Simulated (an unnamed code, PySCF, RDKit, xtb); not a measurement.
# C2HGeN: from the formula to a structure

Given the formula C2HGeN and nothing else, which arrangement of the atoms is the most stable in the gas at 400 K, and what are its properties?

The funnel: GFN2-xTB relaxations, single points with a density functional, relaxations at B3LYP/6-31G*, harmonic vibrations, and a last energy at a higher level. All values are calculated.

7 further runs of the same task are left out: 7 set aside as unsound or not needed.

## Step 1: Candidates

A program enumerates the bonding patterns with one Lewis structure each (two rings at most, one unusual centre or charged pair), with their diastereomers. O–O, O–halogen and N–halogen bonds and N–N–N chains are not drawn. That gives 32 candidates.

c018 [Ge]=[C]1C=N1; c022 [C]=[C]=[Ge]=[NH] (triplet); c047 [CH][C]1=[Ge]=[N]1; c055 [CH]#[Ge][C]#N; c056 [C+]#[Ge-]=[C]=N; c111 [C]=[C]1[N]=[GeH]1 (triplet); c153 [C]=[C]1[N]=[GeH]1; c166 [C-]#[N+][Ge]#[CH]; c189 [C]=[C]=[Ge]=[NH]; c261 N#C[C]#[GeH]; c423 N=C=[C]=[Ge]; c429 N1=[C]2[Ge][C@H]12 (triplet); c430 N#C[CH]=[Ge] (triplet); c432 [C+]1=[C]2[N]=[Ge@H-]12; c477 [CH]1=[C]2[N]=[Ge]12; c514 C1=[C]2[Ge-]=[N+]12; c522 [C+]#[GeH-][C]#N; c529 [N]#[Ge-]1[C+]=[CH]1; c571 C#C[N+]#[Ge-]; c576 N1[C]2=[Ge]=[C]12; c664 N1=[C]2[GeH]=[C]12; c669 N1=[C]2[Ge][C@H]12; c674 [CH][C]1=[Ge]=[N]1 (triplet); c716 [C+]#[Ge-]1[CH]=[N]1; c731 [C]=[CH][Ge]#[N]; c745 [C-]#[N+][C]#[GeH]; c782 N#C[CH]=[Ge]; c811 [Ge]=[C]1C=N1 (triplet); c839 N=C=[C]=[Ge] (triplet); c845 [C+]1=[Ge-]2=[N][C@H]12; c916 [C]=[CH][Ge]#[N] (triplet); c965 C#[C][Ge]#[N].

Candidates are built by distance geometry, with a force field where one applies, in up to four conformers (letters a to d). 10 starts with atoms placed at random are added, to find patterns that the rules miss.

## Step 2: First filter: tight binding

All 42 starts are relaxed the same way. One of them, c845a (enumerated, embedded by distance geometry and UFF), in full:

Input file start.xyz:

```xyz
5
c845a
C      1.055990     1.529665    -1.152263
C     -0.365807     1.531385    -0.795808
Ge     0.124437    -0.097352    -0.977922
N     -1.112211     0.807838    -1.809356
H     -0.691958     2.556076    -0.755676
```

The run is started by

```bash
xtb start.xyz --gfn 2 --opt
```

What it wrote, cut to the lines that bear on the results:

```text
* xtb version 6.7.1
[...]
          :  # basis functions                  23          :
[...]
          :  # electrons                        18          :
[...]
          :  Hamiltonian                  GFN2-xTB          :
[...]
          :  net charge                          0          :
          :  unpaired electrons                  0          :
[...]
   *** convergence criteria satisfied after 21 iterations ***
[...]
   *** GEOMETRY OPTIMIZATION CONVERGED AFTER 13 ITERATIONS ***
[...]
   *** convergence criteria satisfied after 3 iterations ***
[...]
         ::                     SUMMARY                     ::
         :::::::::::::::::::::::::::::::::::::::::::::::::::::
         :: total energy              -9.515724888095 Eh    ::
         :: gradient norm              0.000692019817 Eh/a0 ::
         :: HOMO-LUMO gap              2.516653911909 eV    ::
         ::.................................................::
         :: SCC energy                -9.616406188071 Eh    ::
         :: -> isotropic ES           -0.004547316007 Eh    ::
         :: -> anisotropic ES          0.000626326288 Eh    ::
         :: -> anisotropic XC          0.007331517259 Eh    ::
         :: -> dispersion             -0.002901187233 Eh    ::
         :: repulsion energy           0.100681299976 Eh    ::
         :: add. restraining           0.000000000000 Eh    ::
         :: total charge               0.000000000000 e     ::
         :::::::::::::::::::::::::::::::::::::::::::::::::::::
[...]
         9        2.0000           -0.3557386              -9.6801 (HOMO)
        10                         -0.2632533              -7.1635 (LUMO)
[...]
     #   Z          covCN         q      C6AA      α(0)
     1   6          2.524    -0.170    32.532     9.319
     2   6          3.409     0.095    22.122     7.239
     3  32          2.310     0.324   230.790    30.788
     4   7          2.397    -0.294    27.704     7.816
     5   1          0.926     0.044     2.390     2.417
[...]
     #   Z sym  total        # sym  WBO       # sym  WBO       # sym  WBO
 ---------------------------------------------------------------------------
     1   6      3.251 --     2      1.548     3      1.003     4      0.691
     2   6      3.956 --     1      1.548     4      1.234     5      0.952
                             3      0.222
     3  32      2.489 --     4      1.235     1      1.003     2      0.222
     4   7      3.166 --     3      1.235     2      1.234     1      0.691
     5   1      0.998 --     2      0.952
 ---------------------------------------------------------------------------
[...]
molecular dipole:
                 x           y           z       tot (Debye)
 q only:        0.158      -0.629       0.588
   full:       -0.155      -0.678       0.878       2.847
molecular quadrupole (traceless):
[...]
          | TOTAL ENERGY               -9.515724888095 Eh   |
          | GRADIENT NORM               0.000692019817 Eh/α |
          | HOMO-LUMO GAP               2.516653911909 eV   |
           -------------------------------------------------
[...]
```

## Step 3: Distinct minima at GFN2-xTB

42 of the 42 relaxations converged; 12 ended on a minimum already found. 30 distinct structures remain, the lowest 22 here:

| label | start | SMILES after | spin | energy (kcal/mol) | note |
| --- | --- | --- | --- | --- | --- |
| c047a | drawn | [CH][C][N][Ge] ‡ | singlet | 0.0 | bonds changed |
| c738 | random and drawn | N#C[CH]=[Ge] | singlet | 26.1 |  |
| c423a | drawn | N=C=[C]=[Ge] | singlet | 26.6 |  |
| c778 | random and drawn | [C]1[CH][N][Ge]1 ‡ | singlet | 49.9 |  |
| c538 | random and drawn | [C][N][CH][Ge] ‡ | singlet | 51.8 |  |
| c954 | random | [C]1[C]2[NH][Ge]12 ‡ | singlet | 54.6 |  |
| c514a | drawn | [C]1[CH][N][Ge]1 ‡ | singlet | 56.5 | bonds changed |
| c669a | drawn and random | [C]1[CH]2[Ge][N]12 ‡ | singlet | 57.2 |  |
| c034 | random and drawn | [Ge][N]1[C][CH]1 ‡ | singlet | 59.1 |  |
| c480 | random | N1=[C]2[Ge][C@H]12 | singlet | 60.3 |  |
| c018a | drawn | [Ge]=[C]1C=N1 | singlet | 63.3 |  |
| c674a | drawn | [CH][C][N][Ge] ‡ | triplet | 68.6 | bonds changed |
| c522a | drawn | N#C[C]#[GeH] | singlet | 72.9 | bonds changed |
| c430a | drawn | [N][C][CH][Ge] ‡ | triplet | 74.3 |  |
| c965a | drawn | C#[C][Ge]#[N] | singlet | 79.0 |  |
| c158 | random | [C]1[C]2[Ge][NH]12 ‡ | singlet | 79.6 |  |
| c839a | drawn | N=C=[C]=[Ge] | triplet | 82.1 |  |
| c576a | drawn | [NH]1[C]2[Ge][C]12 ‡ | singlet | 84.9 |  |
| c153a | drawn | [C-]#C[N+]#[GeH] | singlet | 85.1 | bonds changed |
| c664a | drawn and random | [N]1[C]2[GeH][C]12 ‡ | singlet | 86.6 |  |
| c111a | drawn | [C][C][N][GeH] ‡ | triplet | 93.1 | bonds changed |
| c189a | drawn | [C][C][Ge][NH] ‡ | singlet | 95.1 |  |

‡ marks the bonded skeleton alone, with all bonds drawn single: no Lewis structure was assigned that passes a check against the bond lengths.

GFN2-xTB has no spin polarisation, so it can't rank spin states and is rough for open shells.

## Step 4: Single points on the low minima

A choice of the minima (the low ones first, few conformers of a pattern, up to a cap) and the lowest that fell apart get a single point at r2SCAN-D4/def2-SVP on the tight-binding geometry, and one at HF/STO-3G for comparison. The lowest singlets are also tried as triplets at the same geometry (label ending in t). The first, c047a:

Input file input.yaml:

```yaml
crystal:
  periodic: [false, false, false]
  atoms:
    - symbol: C
      position_ang: [-0.584958, -0.099845, 1.608259]
    - symbol: C
      position_ang: [-0.281132, 0.934008, 2.154645]
    - symbol: Ge
      position_ang: [0.445142, 3.449083, 3.495087]
    - symbol: N
      position_ang: [0.034999, 2.044453, 2.739934]
    - symbol: H
      position_ang: [-0.830849, -1.001902, 1.138164]
basis:
  gaussian: {orbitals: def2-SVP}
hamiltonian: {xc: r2scan, dispersion: d4}
scf: {lower_state_search: "off"}
```

The run is started by

```bash
dft run input.yaml --threads 1 --pin off --max-ram 2610MiB --events-out events.jsonl --progress --plain --runs-dir runs
```

What it wrote, cut to the lines that bear on the results:

```text
Warning: RAYON_NUM_THREADS=1 ignored (pool sized by the plan → 1); use --threads N
Functional definition: r2SCAN
  name "r2SCAN"
[...]
897 factors; their error is unknown
[...]
mean field -60084.00941986 eV, -2208.0466197754 hartree, gradient 7.1e-6 eV, S^2 0.000000; 0 other end points of the search recorded, 0 dependent functions left out
reference -60084.00942820 eV, -2208.0466200820 hartree; 26, 26 occupied and 53, 53 virtual orbitals, 897 factors
Total energy: -60084.03532234 eV, -2208.0475716743 hartree
Checks for a lower state left out: stability, starts, cluster_reference, orbital_swaps, neighbouring_geometries, increment
```

It took 2 s on 1 thread of Arm Neoverse V1, shared host.

Relative energies in kcal/mol, each column from its lowest structure that stays in one piece:

```
 label              SMILES     spin  GFN2-xTB  HF/STO-3G  r2SCAN-D4/def2-SVP
 c047a    [CH][C][N][Ge] ‡  singlet       0.0        0.0                 0.0
  c738        N#C[CH]=[Ge]  singlet      26.1        6.4                 1.4
 c423a        N=C=[C]=[Ge]  singlet      26.6       45.6                 2.2
 c738t        N#C[CH]=[Ge]  triplet         –          –                31.3
c423at        N=C=[C]=[Ge]  triplet         –          –                50.4
  c778  [C]1[CH][N][Ge]1 ‡  singlet      49.9       68.5                57.5
c047at    [CH][C][N][Ge] ‡  triplet         –          –                61.4
```

‡ marks the bonded skeleton alone, with all bonds drawn single: no Lewis structure was assigned that passes a check against the bond lengths.

## Step 5: Relaxing the best candidates

3 candidates are relaxed at B3LYP/6-31G* (chosen among the lowest in one piece). The first, c047a:

input.yaml: that of step 4 with these lines changed.

```diff
@@ -14,4 +14,9 @@
 basis:
-  gaussian: {orbitals: def2-SVP}
-hamiltonian: {xc: r2scan, dispersion: d4}
-scf: {lower_state_search: "off"}
+  gaussian:
+    orbitals: 6-31G_st_-spherical.json
+hamiltonian:
+  xc: {name: B3LYP}
+scf:
+  lower_state_search: "off"
+relax:
+  f_tol: 0.003
```

The basis set 6-31G* is read from a file made from the Basis Set Exchange's data (not shown).

The run is started by

```bash
dft run input.yaml --threads 1 --pin off --max-ram 2610MiB --events-out events.jsonl --progress --plain --runs-dir runs
```

What it wrote, cut to the lines that bear on the results:

```text
Warning: RAYON_NUM_THREADS=1 ignored (pool sized by the plan → 1); use --threads N
[...]
Functional definition: B3LYP
  name "B3LYP"
[...]
860 factors; integrals over basis functions are off by at most 2.4e-4 eV
[...]
mean field -60089.41209057 eV, -2208.2451642619 hartree, gradient 7.0e-6 eV, S^2 0.000000; 0 other end points of the search recorded, 0 dependent functions left out
[...]
reference -60089.41230305 eV, -2208.2451720706 hartree; 26, 26 occupied and 50, 50 virtual orbitals, 860 factors
relax step   1: F+E_penalty+E_count = -60089.41209057 eV  Δ(F+E_penalty+E_count) = +0.000e0 eV  max|allowed force component| = 1.556e0 eV/Å  Δτ_max = 0.0000 Å  (15 SCF iters, accepted)
[...]
relax step   4: F+E_penalty+E_count = -60089.46454931 eV  Δ(F+E_penalty+E_count) = -1.266e-4 eV  max|allowed force component| = 2.731e-2 eV/Å  Δτ_max = 0.0009 Å  (15 SCF iters, accepted)
[...]
relax step   5: F+E_penalty+E_count = -60089.46466193 eV  Δ(F+E_penalty+E_count) = -1.126e-4 eV  max|allowed force component| = 2.988e-3 eV/Å  Δτ_max = 0.0052 Å  (24 SCF iters, accepted)
Total energy: -60089.46487427 eV, -2208.2471040271 hartree
Atom 0 at    -0.582046    -0.112735     1.603466 Å, force    -0.000315    -0.002988    -0.001479 eV/Å
Atom 1 at    -0.281356     0.933633     2.157313 Å, force    -0.000220    -0.000731     0.000000 eV/Å
Atom 2 at     0.453224     3.488367     3.510518 Å, force    -0.000069     0.000535    -0.000021 eV/Å
Atom 3 at     0.036891     2.041180     2.743687 Å, force     0.000606     0.001506     0.000968 eV/Å
Atom 4 at    -0.843510    -1.024648     1.121105 Å, force    -0.000002     0.001677     0.000532 eV/Å
Dipole moment:     0.063034     0.218424     0.115917 e Å
Checks for a lower state left out: stability, starts, cluster_reference, orbital_swaps, neighbouring_geometries, increment
```

It took 13 s on 1 thread of Arm Neoverse V1, shared host.

Energy change by step (eV): 0.0000, -0.0451, -0.0523, -0.0525, -0.0526.

After the run. Bond lengths: C1–C2 1.221 Å, C2–N4 1.293 Å, Ge3–N4 1.690 Å, C1–H5 1.064 Å. Angles: C1–C2–N4 180.0°, C2–N4–Ge3 180.0°, C2–C1–H5 180.0°.

## Step 6: After refinement

| label | spin | r2SCAN-D4/def2-SVP (kcal/mol) | B3LYP/6-31G*, relaxed (kcal/mol) | time |
| --- | --- | --- | --- | --- |
| c738 | singlet | 1.4 | 0.0 | 20 s |
| c047a | singlet | 0.0 | 3.2 | 13 s |
| c423a | singlet | 2.2 | 5.8 | 18 s |

c738: Bond lengths: C1–C2 1.411 Å, C1–Ge3 1.831 Å, C2–N4 1.170 Å, C1–H5 1.092 Å. Angles: C1–C2–N4 177.7°, C2–C1–Ge3 122.6°, C2–C1–H5 116.8°, Ge3–C1–H5 120.7°.

c047a: Bond lengths: C1–C2 1.221 Å, C2–N4 1.293 Å, Ge3–N4 1.690 Å, C1–H5 1.064 Å. Angles: C1–C2–N4 180.0°, C2–N4–Ge3 180.0°, C2–C1–H5 180.0°.

c423a: Bond lengths: C1–C2 1.299 Å, C2–Ge3 1.760 Å, C1–N4 1.223 Å, N4–H5 1.013 Å. Angles: C1–C2–Ge3 179.1°, C2–C1–N4 174.0°, C1–N4–H5 125.6°.

## Step 7: Harmonic analysis of the finalists

The lowest few in one piece go on as finalists. Harmonic vibrations at B3LYP/6-31G* test each finalist and give the zero-point energy and the thermal terms. The first, c738:

Input file input.yaml:

```yaml
crystal:
  periodic: [false, false, false]
  atoms:
    - {symbol: C, position_ang: [-0.053175, 0.082454, -0.630705]}
    - {symbol: C, position_ang: [-0.053013, -0.995420, 0.279154]}
    - {symbol: Ge, position_ang: [-1.556235, 1.059589, -1.001164]}
    - {symbol: N, position_ang: [-0.097709, -1.881930, 1.041035]}
    - {symbol: H, position_ang: [0.896952, 0.316617, -1.115621]}
basis:
  gaussian:
    orbitals: 6-31G_st_-spherical.json
hamiltonian:
  xc: {name: B3LYP}
scf:
  lower_state_search: off
phonons: {}
```

The basis set 6-31G* is read from a file made from the Basis Set Exchange's data (not shown).

The run is started by

```bash
dft run input.yaml --threads 1 --pin off --max-ram 2610MiB --events-out events.jsonl --progress --plain --runs-dir runs
```

What it wrote, cut to the lines that bear on the results:

```text
Warning: RAYON_NUM_THREADS=1 ignored (pool sized by the plan → 1); use --threads N
[... 2 set-up lines as earlier in the session ...]
[...]
854 factors; integrals over basis functions are off by at most 4.3e-4 eV
[...]
mean field -60089.60522828 eV, -2208.2522619422 hartree, gradient 2.3e-6 eV, S^2 0.000000; 0 other end points of the search recorded, 0 dependent functions left out
[...]
reference -60089.60542954 eV, -2208.2522693381 hartree; 26, 26 occupied and 50, 50 virtual orbitals, 854 factors
[...]
854 factors; integrals over basis functions are off by at most 4.3e-4 eV
mean field -60089.60507309 eV, -2208.2522562388 hartree, gradient 2.3e-6 eV, S^2 0.000000; 0 other end points of the search recorded, 0 dependent functions left out
[...]
reference -60089.60527430 eV, -2208.2522636333 hartree; 26, 26 occupied and 50, 50 virtual orbitals, 854 factors
[...]
reference -60089.60538519 eV, -2208.2522677084 hartree; 26, 26 occupied and 50, 50 virtual orbitals, 854 factors
Total energy: -60089.60542954 eV, -2208.2522693381 hartree
Atom 0 at    -0.053175     0.082454    -0.630705 Å, force    -0.000263    -0.000012     0.000090 eV/Å
Atom 1 at    -0.053013    -0.995420     0.279154 Å, force    -0.000020     0.000380    -0.000315 eV/Å
Atom 2 at    -1.556235     1.059589    -1.001164 Å, force     0.000249    -0.000114     0.000021 eV/Å
Atom 3 at    -0.097709    -1.881930     1.041035 Å, force     0.000045    -0.000245     0.000193 eV/Å
Atom 4 at     0.896952     0.316617    -1.115621 Å, force    -0.000011    -0.000008     0.000010 eV/Å
Dipole moment:    -0.161040     0.759216    -0.592221 e Å
Vibrations: 91.87 434.04 440.25 623.36 657.10 1053.93 1212.13 2281.40 3135.60 cm⁻¹, zero-point energy 0.615562 eV
Checks for a lower state left out: stability, starts, cluster_reference, orbital_swaps, neighbouring_geometries, increment
```

Run time: 45 s. Hardware: 1 thread of Arm Neoverse V1, shared host.

## Step 8: Zero-point energy and free-energy terms

At 400 K and 1 atm, ideal gas, rigid rotor and harmonic oscillator:

| label | SMILES | spin | point group | lowest mode (cm⁻¹) | zero-point (kcal/mol) | G − E (kcal/mol) |
| --- | --- | --- | --- | --- | --- | --- |
| c738 | N#C[CH]=[Ge] | singlet | Cs | 92 | 14.2 | -11.2 |
| c047a | [CH][C][N][Ge] ‡ | singlet | C∞v | 159 | 14.3 | -9.0 |
| c423a | N=C=[C]=[Ge] | singlet | – | 135 | 14.2 | -11.0 |

Chiral structures get −RT ln 2 for their mirror image.

‡ marks the bonded skeleton alone, with all bonds drawn single: no Lewis structure was assigned that passes a check against the bond lengths.

## Step 9: The final energy

Each finalist gets a single point at CCSD(T)/def2-TZVPP.

c738, CCSD(T)/def2-TZVPP:

Input file input.yaml:

```yaml
crystal:
  periodic: [false, false, false]
  atoms:
    - {symbol: C, position_ang: [-0.053175, 0.082454, -0.630705]}
    - {symbol: C, position_ang: [-0.053013, -0.995420, 0.279154]}
    - {symbol: Ge, position_ang: [-1.556235, 1.059589, -1.001164]}
    - {symbol: "N", position_ang: [-0.097709, -1.881930, 1.041035]}
    - {symbol: H, position_ang: [0.896952, 0.316617, -1.115621]}
basis:
  gaussian:
    orbitals: def2-TZVPP
correlation:
  method: ccsd_t
  frozen_orbitals: {Ge: 9, H: 0, "N": 1, C: 1}
```

The run is started by

```bash
dft run input.yaml --threads 1 --pin off --max-ram 2610MiB --events-out events.jsonl --progress --plain --runs-dir runs
```

What it wrote, cut to the lines that bear on the results:

```text
Warning: RAYON_NUM_THREADS=1 ignored (pool sized by the plan → 1); use --threads N
Functional definition: HF
  name "HF"
[...]
987 factors; integrals over basis functions are off by at most 1.2e-3 eV
[...]
mean field -60031.36158364 eV, -2206.1118474805 hartree, gradient 3.8e-6 eV, S^2 0.000000; 1 other end points of the search recorded, 0 dependent functions left out; unrestricted orbitals would lower it
12 core orbitals not correlated: weight in the atoms' cores, before any rotation towards them, 1.000 or more for the frozen orbitals, at most 0.000 for the correlated occupied ones
reference -60031.36158364 eV, -2206.1118474805 hartree; 14, 14 occupied and 129, 129 virtual orbitals, 987 factors
second order -19.49441009 eV of doubles, -0.00000000 eV of singles
cycle   1  -18.74346895 eV  change    7.5e-1 eV  update   1.3e-1
[...]
cycle  12  -19.58046796 eV  change   -2.0e-5 eV  update   6.4e-6
perturbative correction -1.07094577 eV, -0.0393565312 hartree
Total energy: -60052.01299738 eV, -2206.8707729373 hartree
```

It took 32 s on 1 thread of Arm Neoverse V1, shared host; peak memory 0.8 GiB.

## Step 10: c047a at CCSD(T)/def2-TZVPP

Input file input.yaml:

```yaml
crystal:
  periodic: [false, false, false]
  atoms:
    - {symbol: C, position_ang: [0.000000, 0.000000, -1.375213]}
    - {symbol: C, position_ang: [0.000000, 0.000000, -0.153719]}
    - {symbol: Ge, position_ang: [0.000000, 0.000000, 2.829138]}
    - {symbol: "N", position_ang: [0.000000, 0.000000, 1.139253]}
    - {symbol: H, position_ang: [0.000000, 0.000000, -2.439459]}
basis:
  gaussian: {orbitals: def2-TZVPP}
total_charge: 0
correlation: {method: ccsd_t, frozen_orbitals: {Ge: 9, H: 0, "N": 1, C: 1}}
```

The run is started by

```bash
dft run input.yaml --threads 1 --pin off --max-ram 2610MiB --events-out events.jsonl --progress --plain --runs-dir runs
```

What it wrote, cut to the lines that bear on the results:

```text
Warning: RAYON_NUM_THREADS=1 ignored (pool sized by the plan → 1); use --threads N
[... 2 set-up lines as earlier in the session ...]
[...]
989 factors; integrals over basis functions are off by at most 1.3e-3 eV
[...]
mean field -60030.82204004 eV, -2206.0920196187 hartree, gradient 1.7e-6 eV, S^2 0.000000; 0 other end points of the search recorded, 0 dependent functions left out; unrestricted orbitals would lower it
12 core orbitals not correlated: weight in the atoms' cores, before any rotation towards them, 1.000 or more for the frozen orbitals, at most 0.000 for the correlated occupied ones
reference -60030.82204004 eV, -2206.0920196187 hartree; 14, 14 occupied and 129, 129 virtual orbitals, 989 factors
second order -19.93699754 eV of doubles, -0.00000000 eV of singles
cycle   1  -18.83036988 eV  change     1.1e0 eV  update   1.7e-1
[...]
cycle  12  -19.76331051 eV  change   -1.0e-5 eV  update   6.7e-6
perturbative correction -1.18616220 eV, -0.0435906567 hartree
Total energy: -60051.77151274 eV, -2206.8618985405 hartree
```

Wall time 19 s (1 thread of Arm Neoverse V1, shared host); peak memory 0.71 GiB.

For c738, c047a, c423a the log finds that unrestricted Hartree-Fock orbitals lie lower, a sign to watch the closed-shell reference there.

## Step 11: Free energies and the winner

Energies in kcal/mol from c738; G adds the thermal terms to the CCSD(T)/def2-TZVPP energy. The columns left of the relaxed level are at the tight-binding geometries.

```csv
label,SMILES,spin,GFN2-xTB,HF/STO-3G,r2SCAN-D4/def2-SVP,B3LYP/6-31G*,HF/def2-TZVPP,MP2/def2-TZVPP,CCSD(T)/def2-TZVPP,G,share at equilibrium,T1
c738,N#C[CH]=[Ge],singlet,0.0,0.0,0.0,0.0,0.0,0.0,0.0,0.0,100.0 %,0.016
c047a,[CH][C][N][Ge] ‡,singlet,-26.1,-6.4,-1.4,3.2,12.4,2.2,5.6,7.8,< 0.1 %,0.021
c423a,N=C=[C]=[Ge],singlet,0.4,39.2,0.8,5.8,16.5,9.4,11.4,11.6,< 0.1 %,0.021
```

‡ marks the bonded skeleton alone, with all bonds drawn single: no Lewis structure was assigned that passes a check against the bond lengths.

Lowest found: c738, `N#C[CH]=[Ge]`, a singlet of point group Cs. Bond lengths: C1–C2 1.411 Å, C1–Ge3 1.831 Å, C2–N4 1.170 Å, C1–H5 1.092 Å. Angles: C1–C2–N4 177.7°, C2–C1–Ge3 122.6°, C2–C1–H5 116.8°, Ge3–C1–H5 120.7°.

```xyz
5

C    -0.0532    0.0825   -0.6307
C    -0.0530   -0.9954    0.2792
Ge   -1.5562    1.0596   -1.0012
N    -0.0977   -1.8819    1.0410
H     0.8970    0.3166   -1.1156
```

[end of part 1 of 2]
